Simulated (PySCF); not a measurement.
# HF/3-21G (preoptimised minimum) run of BH3O3 (boric acid)

Wanted: an optimisation with harmonic vibrations of BH3O3 (boric acid). Input form: a Python script.

Program for the calculation: PySCF 2.14.0.

1 further run of the same task is left out (set aside as unsound or not needed).

## Step 1: The structure to begin with

BH3O3 has 7 atoms, charge 0, and is taken as a singlet. SMILES: `OB(O)O`. The shape is that of a PBE0-D4/def2-TZVP symmetrised optimisation. This is a higher conformer, about 20 kJ/mol above the lowest found by a separate search. The run starts from this shape.

Bond lengths: O1–B2 1.367 Å, B2–O3 1.360 Å, B2–O4 1.376 Å, O1–H5 0.957 Å, O3–H6 0.959 Å, O4–H7 0.957 Å. Angles: O1–B2–O3 116.5°, O1–B2–O4 125.2°, O3–B2–O4 118.3°, B2–O1–H5 115.3°, B2–O3–H6 111.6°, B2–O4–H7 115.8°.

## Step 2: An optimisation with harmonic vibrations at HF/3-21G (preoptimised minimum)

Contents of run.py:

```python
# OB(O)O
import numpy
from pyscf import gto, scf, symm
from pyscf.hessian import thermo
from pyscf.geomopt.geometric_solver import kernel as optimise

system = gto.Mole()
system.atom = '''
O       -1.105873       0.815317       0.097354
B       -0.008373       0.005917       0.004154
O        0.505027      -0.456583       1.175554
O        0.604527      -0.368583      -1.169946
H       -1.453573       1.131317      -0.736046
H        1.270627      -1.015483       1.029954
H        0.214327      -0.022983      -1.972846
'''
system.basis = '3-21g'
system.verbose = 3
system.charge = 0
system.spin = 0
system.max_memory = 1860
system.build()

hf = scf.RHF(system)
hf.conv_tol = 1e-10
converged, mol_eq = optimise(hf, maxsteps=80)
print('converged:', converged)
print(mol_eq.tostring())

hf.reset(mol_eq)
system = mol_eq
hf.kernel()
etot = hf.e_tot
print('E = %.10f Eh' % etot)
hess = hf.Hessian().kernel()
modes = thermo.harmonic_analysis(system, hess)
print('frequencies (1/cm)', numpy.round(modes['freq_wavenumber'], 1))
symm.geom.TOLERANCE = 1e-3  # for the symmetry number
th = thermo.thermo(hf, modes['freq_au'], 298.15, 101325)
thermo.dump_thermo(system, th)
```

Started as:

```sh
$ OMP_NUM_THREADS=1 python run.py
```

The log of the run:

```text
maxiter                   80
----------------------------------------------------------
Custom engine selected.
Bonds will be generated from interatomic distances less than 1.20 times sum of covalent radii
21 internal coordinates being used (instead of 21 Cartesians)
Internal coordinate system (atoms numbered from 1):
Distance 1-2
Distance 1-5
Distance 2-3
Distance 2-4
Distance 3-6
Distance 4-7
Angle 2-1-5
Angle 1-2-4
Angle 3-2-4
Angle 2-3-6
Angle 2-4-7
Out-of-Plane 2-1-3-4
Dihedral 5-1-2-3
Dihedral 5-1-2-4
Dihedral 1-2-3-6
Dihedral 4-2-3-6
Dihedral 1-2-4-7
Dihedral 3-2-4-7
Translation-X 1-7
Translation-Y 1-7
Translation-Z 1-7
Rotation-A 1-7
Rotation-B 1-7
Rotation-C 1-7
> ===== Optimization Info: ====
> Job type: Energy minimization
> Maximum number of optimization cycles: 80
> Initial / maximum trust radius (Angstrom): 0.100 / 0.300
> Convergence Criteria:
> Will converge when all 5 criteria are reached:
>  |Delta-E| < 1.00e-06
>  RMS-Grad  < 3.00e-04
>  Max-Grad  < 4.50e-04
>  RMS-Disp  < 1.20e-03
>  Max-Disp  < 1.80e-03
> === End Optimization Info ===

Geometry optimization cycle 1
Cartesian coordinates (Angstrom)
 Atom        New coordinates             dX        dY        dZ
   O  -1.105873   0.815317   0.097354    0.000000  0.000000  0.000000
   B  -0.008373   0.005917   0.004154    0.000000  0.000000  0.000000
   O   0.505027  -0.456583   1.175554    0.000000  0.000000  0.000000
   O   0.604527  -0.368583  -1.169946    0.000000  0.000000  0.000000
   H  -1.453573   1.131317  -0.736046    0.000000  0.000000  0.000000
   H   1.270627  -1.015483   1.029954    0.000000  0.000000  0.000000
   H   0.214327  -0.022983  -1.972846    0.000000  0.000000  0.000000

WARN: Mole.unit (angstrom) is changed to Bohr

converged SCF energy = -249.794213133844
[... 11 lines left out ...]
Step    0 : Gradient = 1.296e-02/1.945e-02 (rms/max) Energy = -249.7942131338
[... 12 lines left out ...]
converged SCF energy = -249.796601836783
[... 24 lines left out ...]
converged SCF energy = -249.797422367011
[... 24 lines left out ...]
converged SCF energy = -249.797866198072
[... 24 lines left out ...]
converged SCF energy = -249.79787526865
[... 24 lines left out ...]
converged SCF energy = -249.797875428213
[... 2 lines left out ...]
0 O    -0.0000123009     0.0000072636     0.0000357099
1 B     0.0000083876    -0.0000066770    -0.0000131563
2 O    -0.0000179490     0.0000122096     0.0000223162
3 O     0.0000121161    -0.0000082665    -0.0000088109
4 H    -0.0000011164     0.0000021113    -0.0000202020
5 H     0.0000137239    -0.0000095680    -0.0000080505
6 H    -0.0000028613     0.0000029271    -0.0000078065
----------------------------------------------
cycle 6: E = -249.797875428  dE = -1.59563e-07  norm(grad) = 6.21734e-05
Step    5 : Displace = 2.978e-04/3.950e-04 (rms/max) Trust = 2.000e-01 (+) Grad = 2.350e-05/3.846e-05 (rms/max) E (change) = -249.7978754282 (-1.596e-07) Quality = 1.052
Hessian Eigenvalues: 2.30000e-02 2.30000e-02 2.30000e-02 ... 5.61117e-01 6.17608e-01 6.82044e-01
Converged! =D

converged: True
O          -1.11838965        0.82543330        0.08556842
B          -0.01080794        0.00780489        0.00366623
O           0.52650520       -0.47217819        1.17080526
O           0.59664824       -0.36126808       -1.19035175
H          -1.53857374        1.19171412       -0.69620952
H           1.29919254       -1.04145011        1.09748597
H           0.27211434       -0.06113694       -2.04278660
converged SCF energy = -249.797875428213
E = -249.7978754282 Eh
frequencies (1/cm) [ 285.   453.4  462.6  469.9  513.7  716.1  926.1  943.7 1036.6 1073.9
 1509.4 1641.9 3948.6 3961.7 3969.2]
temperature 298.1500 [K]
pressure 101325.00 [Pa]
Rotational constants [GHz] 9.99395 9.45622 4.85882
Symmetry number 1
Zero-point energy (ZPE) 0.04992 [Eh]   131061.562 [J/mol]
                           tot       elec      trans        rot        vib
Entropy [J/mol/K]       282.241      0.000    160.184    100.681     21.377
Cv [J/mol/K]             64.237      0.000     12.472     12.472     39.293
Cp [J/mol/K]             72.551      0.000     20.786     12.472     39.293
Internal energy [J/mol]                      3718.434   3718.434 135480.615
Internal energy [Eh]   -249.74344  -249.79788
Enthalpy [J/mol]                             6197.391   3718.434 135480.615
Enthalpy [Eh]          -249.74250
Gibbs free energy [J/mol]                  -41561.505 -26299.503 129107.146
Gibbs free energy [Eh] -249.77455
```

It took 8.4 s on 1 thread of Arm Neoverse N1, shared host; peak memory 0.14 GiB.

## Step 3: Outcome

At HF/3-21G (preoptimised minimum):

```
                                                 quantity             value
                                             total energy     -249.79788 Eh
                                            dipole moment            3.80 D
                                              HOMO energy         -12.94 eV
                                              LUMO energy           6.20 eV
                                            HOMO–LUMO gap          19.15 eV
                               lowest harmonic wavenumber          285 cm⁻¹
                              highest harmonic wavenumber         3969 cm⁻¹
                                        zero-point energy      131.1 kJ/mol
ideal-gas entropy at 298.15 K (symmetry number 1 as used)  67.5 cal/(mol K)
```

**Reading.** At the final geometry: Bond lengths: O1–B2 1.379 Å, B2–O3 1.372 Å, B2–O4 1.390 Å, O1–H5 0.960 Å, O3–H6 0.963 Å, O4–H7 0.960 Å. Angles: O1–B2–O3 118.1°, O1–B2–O4 124.0°, O3–B2–O4 117.8°, B2–O1–H5 122.0°, B2–O3–H6 117.2°, B2–O4–H7 122.1°. All 15 modes are real, so the shape is a minimum at this level.
